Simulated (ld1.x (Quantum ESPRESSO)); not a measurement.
**Potentials for Tb that differ in a few settings**

Aim: generate and test one potential in full, then change a few of its settings and see what happens to hardness, ghosts and transferability.

The numbers are computed with ld1.x (Quantum ESPRESSO) 7.5 (PBE, fully relativistic, spin-unpolarised reference atom).

3 further runs of the same task are left out: 3 that didn't finish.

### 1 Settings

Typed settings, in words:

```json
{"element": "terbium (Tb, Z = 65)", "type": "norm-conserving Troullier–Martins (Kleinman–Bylander form)", "frozen core": "[Kr] 4d10", "valence charge": "19", "reference configuration": "4f9 5s2 5p6 5d0 6s2 6p0", "partial waves": "5p (bound): rc 2.00 bohr; 5d (bound, empty): rc 2.52 bohr; 4f (bound): rc 1.24 bohr; 5s (bound): rc 1.66 bohr", "occupied shells without a wave": "6s", "local potential": "the s channel", "core correction": "not asked for"}
```

The nodes and maxima of the atom's own shells, from an earlier all-electron run, set the scale for the radii.

All-electron outer shells of the reference configuration (PBE, scalar-relativistic, ld1.x):

```json
{"shell": "4p", "level (eV)": "-280.37", "outermost node (bohr)": "0.28", "outermost maximum (bohr)": "0.53"}
{"shell": "4d", "level (eV)": "-146.92", "outermost node (bohr)": "0.26", "outermost maximum (bohr)": "0.55"}
{"shell": "5s", "level (eV)": "-47.48", "outermost node (bohr)": "0.64", "outermost maximum (bohr)": "1.18"}
{"shell": "5p", "level (eV)": "-24.83", "outermost node (bohr)": "0.69", "outermost maximum (bohr)": "1.35"}
{"shell": "6s", "level (eV)": "-3.70", "outermost node (bohr)": "1.60", "outermost maximum (bohr)": "3.54"}
{"shell": "4f", "level (eV)": "-3.03", "outermost node (bohr)": "–", "outermost maximum (bohr)": "0.56"}
{"shell": "5d", "level (eV)": "-1.30", "outermost node (bohr)": "0.78", "outermost maximum (bohr)": "2.12"}
{"shell": "6p", "level (eV)": "-1.17", "outermost node (bohr)": "1.96", "outermost maximum (bohr)": "4.83"}
```

### 2 Generation of the first potential

File Tb.in:

```
 &input
   title='Tb', zed=65., rel=2, dft='PBE', iswitch=3,
   config='[Xe] 4f9 5d0 6s2 6p0', rel_dist='average',
   nld=7, rlderiv=2.75, eminld=-5.0, emaxld=5.0, deld=0.02
 /
 &inputp
   pseudotype=2, tm=.true., lloc=0,
   nlcc=.false.,
   file_pseudopw='Tb.UPF', file_wfcaegen='ae.wfc', file_wfcncgen='nc.wfc', file_beta='beta', file_chi='chi'
 /
4
5P  2  1   6.00   0.00  2.00  2.00  0.0
5D  3  2   0.00   0.00  2.52  2.52  0.0
4F  4  3   9.00   0.00  1.24  1.24  0.0
5S  1  0   2.00   0.00  1.66  1.66  0.0
 &test
   configts(1)='4f9 5s2 5p6 5d0 6s2 6p0'
 /
```

Launch:

```console
$ ld1.x < Tb.in > Tb.out
```

The output, Tb.out (without the banner and most projector matrices):

```text
     Program LD1 v.7.5
 classical turning point too close to mesh           4           3           3
 classical turning point too close to mesh           4           3          -4
 classical turning point too close to mesh           5           2           2
 classical turning point too close to mesh           5           2          -3
     --------------------------- All-electron run ----------------------------

     Tb
     dirac relativistic calculation

     atomic number is 65.00
     dft =PBE   lsd =0 sic =0 latt =0  beta=0.20 tr2=1.0E-14
     Exchange-correlation= PBE
                           (   1   4   3   4   0   0   0)
     mesh =1263 r(mesh) =  99.54529 a.u. xmin = -7.00 dx = 0.01250
     1 Ry =  13.60569312 eV, c = 137.03599908

     n l j   nl                  e(Ry)          e(Ha)          e(eV)
     Spin orbit split results
     1 0 0.5 1S 1( 2.00)     -3807.6635     -1903.8317    -51805.9007
     2 0 0.5 2S 1( 2.00)      -630.8508      -315.4254     -8583.1629
     2 1 0.5 2P 1( 2.00)      -599.4437      -299.7219     -8155.8475
     2 1 1.5 2P 1( 4.00)      -544.5678      -272.2839     -7409.2223
     3 0 0.5 3S 1( 2.00)      -139.9165       -69.9583     -1903.6611
     3 1 0.5 3P 1( 2.00)      -126.2727       -63.1364     -1718.0281
     3 1 1.5 3P 1( 4.00)      -114.9439       -57.4720     -1563.8916
     4 0 0.5 4S 1( 2.00)       -27.7108       -13.8554      -377.0252
     4 1 0.5 4P 1( 2.00)       -22.3669       -11.1834      -304.3167
     4 1 1.5 4P 1( 4.00)       -19.8452        -9.9226      -270.0073
     3 2 1.5 3D 1( 4.00)       -91.4642       -45.7321     -1244.4338
     3 2 2.5 3D 1( 6.00)       -88.9928       -44.4964     -1210.8087
     5 0 0.5 5S 1( 2.00)        -3.4841        -1.7420       -47.4032
     5 1 0.5 5P 1( 2.00)        -2.0518        -1.0259       -27.9167
     5 1 1.5 5P 1( 4.00)        -1.7308        -0.8654       -23.5490
     4 2 1.5 4D 1( 4.00)       -11.0521        -5.5261      -150.3720
     4 2 2.5 4D 1( 6.00)       -10.5967        -5.2983      -144.1754
     4 3 2.5 4F 1( 3.86)        -0.2548        -0.1274        -3.4673
     4 3 3.5 4F 1( 5.14)        -0.1972        -0.0986        -2.6833
     5 2 1.5 5D 1( 0.00)        -0.1042        -0.0521        -1.4174
     5 2 2.5 5D 1( 0.00)        -0.0905        -0.0452        -1.2313
     6 0 0.5 6S 1( 2.00)        -0.2724        -0.1362        -3.7057
     6 1 0.5 6P 1( 0.00)        -0.0971        -0.0485        -1.3204
     6 1 1.5 6P 1( 0.00)        -0.0819        -0.0409        -1.1141
     Averaged results
     1 0     1S 1( 2.00)     -3807.6635     -1903.8317    -51805.9007
     2 0     2S 1( 2.00)      -630.8508      -315.4254     -8583.1629
     2 1     2P 1( 6.00)      -562.8598      -281.4299     -7658.0974
     3 0     3S 1( 2.00)      -139.9165       -69.9583     -1903.6611
     3 1     3P 1( 6.00)      -118.7202       -59.3601     -1615.2704
     4 0     4S 1( 2.00)       -27.7108       -13.8554      -377.0252
     4 1     4P 1( 6.00)       -20.6857       -10.3429      -281.4438
     3 2     3D 1(10.00)       -89.9814       -44.9907     -1224.2588
     5 0     5S 1( 2.00)        -3.4841        -1.7420       -47.4032
     5 1     5P 1( 6.00)        -1.8378        -0.9189       -25.0049
     4 2     4D 1(10.00)       -10.7789        -5.3894      -146.6540
     4 3     4F 1( 9.00)        -0.2219        -0.1110        -3.0193
     5 2     5D 1( 0.00)        -0.0960        -0.0480        -1.3057
     6 0     6S 1( 2.00)        -0.2724        -0.1362        -3.7057
     6 1     6P 1( 0.00)        -0.0869        -0.0435        -1.1829

     final scf error:  1.7E-15 reached in  31 iterations

     Etot =  -23437.751524 Ry,  -11718.875762 Ha, -318886.854733 eV

     Ekin =   25637.083315 Ry,   12818.541658 Ha,  348810.288158 eV
     Encl =  -57702.119609 Ry,  -28851.059804 Ha, -785077.331941 eV
     Eh   =    9141.760765 Ry,    4570.880382 Ha,  124379.991568 eV
     Exc  =    -514.475996 Ry,    -257.237998 Ha,   -6999.802518 eV

     normalization and overlap integrals

     s(1S/1S) =  1.000000  <r> =   0.0215  <r2> =    0.0006  r(max) =   0.0136
     s(2S/2S) =  1.000000  <r> =   0.0909  <r2> =    0.0098  r(max) =   0.0772
     s(2P/2P) =  1.000000  <r> =   0.0759  <r2> =    0.0071  r(max) =   0.0586
     s(2P/2P) =  1.000000  <r> =   0.0828  <r2> =    0.0084  r(max) =   0.0648
     s(3S/3S) =  1.000000  <r> =   0.2389  <r2> =    0.0654  r(max) =   0.2205
     s(3P/3P) =  1.000000  <r> =   0.2286  <r2> =    0.0608  r(max) =   0.2071
     s(3P/3P) =  1.000000  <r> =   0.2418  <r2> =    0.0678  r(max) =   0.2205
     s(4S/4S) =  1.000000  <r> =   0.5414  <r2> =    0.3311  r(max) =   0.5031
     s(4P/4P) =  1.000000  <r> =   0.5527  <r2> =    0.3479  r(max) =   0.5095
     s(4P/4P) =  1.000000  <r> =   0.5829  <r2> =    0.3866  r(max) =   0.5356
     s(3D/3D) =  1.000000  <r> =   0.2141  <r2> =    0.0539  r(max) =   0.1739
     s(3D/3D) =  1.000000  <r> =   0.2182  <r2> =    0.0559  r(max) =   0.1783
     s(5S/5S) =  1.000000  <r> =   1.3276  <r2> =    1.9859  r(max) =   1.1772
     s(5P/5P) =  1.000000  <r> =   1.5016  <r2> =    2.5693  r(max) =   1.3010
     s(5P/5P) =  1.000000  <r> =   1.6072  <r2> =    2.9480  r(max) =   1.3677
     s(4D/4D) =  1.000000  <r> =   0.6176  <r2> =    0.4431  r(max) =   0.5423
     s(4D/4D) =  1.000000  <r> =   0.6284  <r2> =    0.4585  r(max) =   0.5491
     s(4F/4F) =  1.000000  <r> =   0.8985  <r2> =    1.1277  r(max) =   0.5561
     s(4F/4F) =  1.000000  <r> =   0.9213  <r2> =    1.2039  r(max) =   0.5561
     s(5D/5D) =  1.000000  <r> =   3.3581  <r2> =   14.5175  r(max) =   2.0920
     s(5D/5D) =  1.000000  <r> =   3.5366  <r2> =   16.1516  r(max) =   2.1719
     s(6S/6S) =  1.000000  <r> =   4.1644  <r2> =   19.7682  r(max) =   3.5364
     s(6P/6P) =  1.000000  <r> =   5.7005  <r2> =   37.5813  r(max) =   4.5980
     s(6P/6P) =  1.000000  <r> =   6.0941  <r2> =   42.9333  r(max) =   4.8945

     ------------------------ End of All-electron run ------------------------

     --------------------- Generating NC pseudopotential ---------------------

      Generating local pot.: lloc=0, matching radius rcloc =   1.6600

     Fully relativistic calculation: |psi|^2

     Wfc 5P LC norm =  0.99979001 SC norm =  0.00020987 missing  0.00000013

     Wfc 5P LC norm =  0.99981585 SC norm =  0.00018347 missing  0.00000067

     Wfc 5D LC norm =  0.99995204 SC norm =  0.00004760 missing  0.00000036

     Wfc 5D LC norm =  0.99995659 SC norm =  0.00003816 missing  0.00000525

     Wfc 4F LC norm =  0.99946380 SC norm =  0.00053620 missing  0.00000000

     Wfc 4F LC norm =  0.99947751 SC norm =  0.00052211 missing  0.00000038

      Wfc   5P  rcut= 2.015  Using Troullier-Martins method

      Wfc   5P  rcut= 2.015  Using Troullier-Martins method

      Wfc   5D  rcut= 2.523  Using Troullier-Martins method

      Wfc   5D  rcut= 2.523  Using Troullier-Martins method

      Wfc   4F  rcut= 1.253  Using Troullier-Martins method

      Wfc   4F  rcut= 1.253  Using Troullier-Martins method

     ------------------- End of pseudopotential generation -------------------

 classical turning point too close to mesh           4           3           3
 classical turning point too close to mesh           4           3          -4
 classical turning point too close to mesh           5           2           2
 classical turning point too close to mesh           5           2          -3
     [... the all-electron block is printed once more ...]


     Computing logarithmic derivative in   2.73705

       Warning: n=3, l=1 expected 1 nodes, found 2
       Setting wfc to zero for this iteration
       (This warning will only be printed once per wavefunction)

     Computing logarithmic derivative in   2.73705
     Computing the partial wave expansion
       no projector for channel:   0
     R is outside the sphere for l=    1 j= 0.50
     R is outside the sphere for l=    1 j= 1.50
     R is outside the sphere for l=    2 j= 1.50
     R is outside the sphere for l=    2 j= 2.50
     R is outside the sphere for l=    3 j= 2.50
     R is outside the sphere for l=    3 j= 3.50

     ---------------------- Testing the pseudopotential ----------------------

     Tb
     dirac relativistic calculation

     atomic number is 65.00   valence charge is 19.00
     dft =PBE   lsd =0 sic =0 latt =0  beta=0.20 tr2=1.0E-14
     mesh =1263 r(mesh) =  99.54529 xmin = -7.00 dx = 0.01250

     n l  j  nl             e AE (Ry)       e PS (Ry)    De AE-PS (Ry)
     4 3 2.5 4F   1( 3.86)       -0.25484       -0.25479       -0.00005
     4 3 3.5 4F   1( 5.14)       -0.19722       -0.19724        0.00002
     1 0 0.5 5S   1( 2.00)       -3.48407       -3.48408        0.00001
     2 1 0.5 5P   1( 2.00)       -2.05184       -2.05184        0.00000
     2 1 1.5 5P   1( 4.00)       -1.73082       -1.73082        0.00001
     3 2 1.5 5D   1( 0.00)       -0.10417       -0.10417       -0.00000
     3 2 2.5 5D   1( 0.00)       -0.09050       -0.09050        0.00000
     2 0 0.5 6S   1( 2.00)       -0.27237       -0.28256        0.01019  !
     3 1 0.5 6P   1( 0.00)       -0.09705       -0.09705        0.00000
     3 1 1.5 6P   1( 0.00)       -0.08189       -0.08269        0.00080

     eps = 9.4E-15  iter = 18

     Etot =  -23437.751524 Ry,  -11718.875762 Ha, -318886.854733 eV
     Etotps =  -252.535756 Ry,    -126.267878 Ha,   -3435.923995 eV

     Ekin =     281.689429 Ry,     140.844715 Ha,    3832.579933 eV
     Encl =    -510.313983 Ry,    -255.156992 Ha,   -6943.175452 eV
     Ehrt =     239.947405 Ry,     119.973702 Ha,    3264.650758 eV
     Ecxc =     -26.399691 Ry,     -13.199846 Ha,    -359.186098 eV
     Epseu=    -237.458916 Ry,    -118.729458 Ha,   -3230.793137 eV

     ---------------------- End of pseudopotential test ----------------------
```

It took 7.1 s on 1 thread, shared host. This counts the later configuration tests of the new file too.

[end of part 1 of 3]
